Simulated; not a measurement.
# ClH4SbSi: energies of removing a hydrogen in Python

Wanted for ClH4SbSi: energies of removing a hydrogen.

Program: the Python package of the program. Level of theory: CAM-B3LYP/def2-TZVP. These are calculated values, not measurements.

**1. The structure**

Bond lengths: Cl1–Si2 2.093 Å, Si2–Sb3 2.490 Å, Si2–H4 1.486 Å, Si2–H5 1.470 Å, Sb3–H6 1.758 Å, Sb3–H7 1.775 Å. Angles: Cl1–Si2–Sb3 108.4°, Cl1–Si2–H4 110.7°, Cl1–Si2–H5 111.9°, Sb3–Si2–H4 106.8°, Sb3–Si2–H5 109.4°, H4–Si2–H5 109.7°, Si2–Sb3–H6 92.8°, Si2–Sb3–H7 93.0°, H6–Sb3–H7 92.9°.

No structure file is read: the coordinates are typed or built in the script.

**2. Script**

File bde.py:

```python
import logging
import sys

import dft as az

logging.basicConfig(stream=sys.stdout, format="[%(levelname)s] %(message)s")
log = logging.getLogger("calc")
log.setLevel(logging.INFO)


def single_point(molecule, charge=0, unpaired=0):
    calc = molecule.calculation().basis(gaussian="def2-TZVP").functional("CAM-B3LYP")
    if charge:
        calc = calc.charge(charge)
    if unpaired:
        calc = calc.spin("collinear", total=unpaired)
    report = calc.run(threads=1).report
    if report["published_state_doubts"]:
        print("  doubts:", report["published_state_doubts"])
    return report["free_energy_ev"]

def without(molecule, index):
    rest = az.Crystal.molecule()
    for i, site in enumerate(molecule.cartesian_sites):
        if i != index:
            rest = rest.atom(site.symbol, site.position_ang)
    return rest

system = (
    az.Crystal.molecule()
    .atom("Cl", [-1.7602, -1.1531, 0.5688])
    .atom("Si", [-0.5749, -0.0713, -0.7746])
    .atom("Sb", [1.4883, 0.6602, 0.4125])
    .atom("H", [-0.1376, -0.9356, -1.9009])
    .atom("H", [-1.2792, 1.1077, -1.2992])
    .atom("H", [0.5839, 1.2577, 1.7966])
    .atom("H", [1.7409, -0.9336, 1.1512])
)

whole = single_point(system, 0)
hydrogen = single_point(az.Crystal.molecule().atom("H", (0, 0, 0)), 0, 1)
log.info(f"E(molecule) = {whole:.5f} eV, E(H) = {hydrogen:.5f} eV")
for index in [4, 6]:
    radical = single_point(without(system, index), 0, 1)
    log.info(f"H{index}: homolysis {23.060548 * (radical + hydrogen - whole):.1f} kcal/mol")
    anion = single_point(without(system, index), -1)
    log.info(f"H{index}: loss of a proton {23.060548 * (anion - whole):.1f} kcal/mol")
```

**3. The input behind the calls**

The engine receives this input (first run):

```yaml
crystal:
  periodic: [false, false, false]
  atoms:
    - { symbol: Cl, position_ang: [-1.7602, -1.1531, 0.5688] }
    - { symbol: Si, position_ang: [-0.5749, -0.0713, -0.7746] }
    - { symbol: Sb, position_ang: [1.4883, 0.6602, 0.4125] }
    - { symbol: H, position_ang: [-0.1376, -0.9356, -1.9009] }
    - { symbol: H, position_ang: [-1.2792, 1.1077, -1.2992] }
    - { symbol: H, position_ang: [0.5839, 1.2577, 1.7966] }
    - { symbol: H, position_ang: [1.7409, -0.9336, 1.1512] }
basis:
  gaussian:
    orbitals: def2-TZVP
hamiltonian:
  xc: cam_b3lyp
```

**4. Running it**

Run with:

```
$ python bde.py
```

The log of the run:

```text
[INFO] E(molecule) = -27004.95564 eV, E(H) = -13.57334 eV
[INFO] H4: homolysis 91.6 kcal/mol
[INFO] H4: loss of a proton 368.4 kcal/mol
[INFO] H6: homolysis 67.9 kcal/mol
[INFO] H6: loss of a proton 340.4 kcal/mol
```

Run time: 36 s. Hardware: 1 thread of Arm Neoverse V1, shared host; peak memory 0.52 GiB.

**5. What changed from run to run**

The engine's inputs for some of the other runs:

Run 2, against run 1:

```diff
@@ -4,7 +4 @@
-    - { symbol: Cl, position_ang: [-1.7602, -1.1531, 0.5688] }
-    - { symbol: Si, position_ang: [-0.5749, -0.0713, -0.7746] }
-    - { symbol: Sb, position_ang: [1.4883, 0.6602, 0.4125] }
-    - { symbol: H, position_ang: [-0.1376, -0.9356, -1.9009] }
-    - { symbol: H, position_ang: [-1.2792, 1.1077, -1.2992] }
-    - { symbol: H, position_ang: [0.5839, 1.2577, 1.7966] }
-    - { symbol: H, position_ang: [1.7409, -0.9336, 1.1512] }
+    - { symbol: H, position_ang: [0.0, 0.0, 0.0] }
@@ -15,0 +10,3 @@
+magnetization:
+  spin_polarized: true
+  initial_magnetization: 1.0
```

Run 3, against run 1:

```diff
@@ -8 +7,0 @@
-    - { symbol: H, position_ang: [-1.2792, 1.1077, -1.2992] }
@@ -15,0 +15,3 @@
+magnetization:
+  spin_polarized: true
+  initial_magnetization: 1.0
```

Run 5, against run 1:

```diff
@@ -10 +9,0 @@
-    - { symbol: H, position_ang: [1.7409, -0.9336, 1.1512] }
@@ -15,0 +15,3 @@
+magnetization:
+  spin_polarized: true
+  initial_magnetization: 1.0
```

**6. What the script built**

Run 6 starts from these 6 atoms:

```xyz
6

Cl   -1.760   -1.153    0.569
Si   -0.575   -0.071   -0.775
Sb    1.488    0.660    0.412
H    -0.138   -0.936   -1.901
H    -1.279    1.108   -1.299
H     0.584    1.258    1.797
```

**7. The runs side by side**

The 6 runs, in the order started:

| run | system | unpaired or total moment | energy (eV) | <S²> | SCF cycles | CPU time (s) |
| --- | --- | --- | --- | --- | --- | --- |
| 1 | ClH4SbSi | not set | -27004.9556 | 0.00 | 16 | 5.1 |
| 2 | H | 1 | -13.5733 | 0.75 | 8 | 0.09 |
| 3 | ClH3SbSi | 1 | -26987.4109 | 0.75 | 20 | 10 |
| 4 | ClH3SbSi, charge -1 | not set | -26988.9817 | 0.00 | 18 | 5.3 |
| 5 | ClH3SbSi | 1 | -26988.4372 | 0.75 | 20 | 10 |
| 6 | ClH3SbSi, charge -1 | not set | -26990.1931 | 0.00 | 16 | 4.8 |

Totals carry meaning only in balanced differences at one level of theory.

**8. Outcome**

| quantity | value |
| --- | --- |
| weakest bond to hydrogen among those tried (homolysis) | H6 (counted from 0), 67.9 kcal/mol |
| easiest loss of a proton among those tried | H6, 340.4 kcal/mol |
| runs compared | 6 |

What this shows: The fragments aren't relaxed and zero-point energy is left out, so these aren't bond dissociation enthalpies. Losing a bare proton in the gas phase costs far more than homolysis, as charges must be parted. All 6 runs converged, in 8 to 20 cycles. What to keep in mind:
- The geometry is a force-field or estimated start, not a minimum of this method, and the basis set is short of its limit. All parts are taken at fixed geometry, without zero-point energy.
- def2 sets replace the cores of elements past krypton by effective core potentials.
- The spin-orbit lowering of heavy atoms is left out.
- Anions want diffuse functions, which this basis lacks.
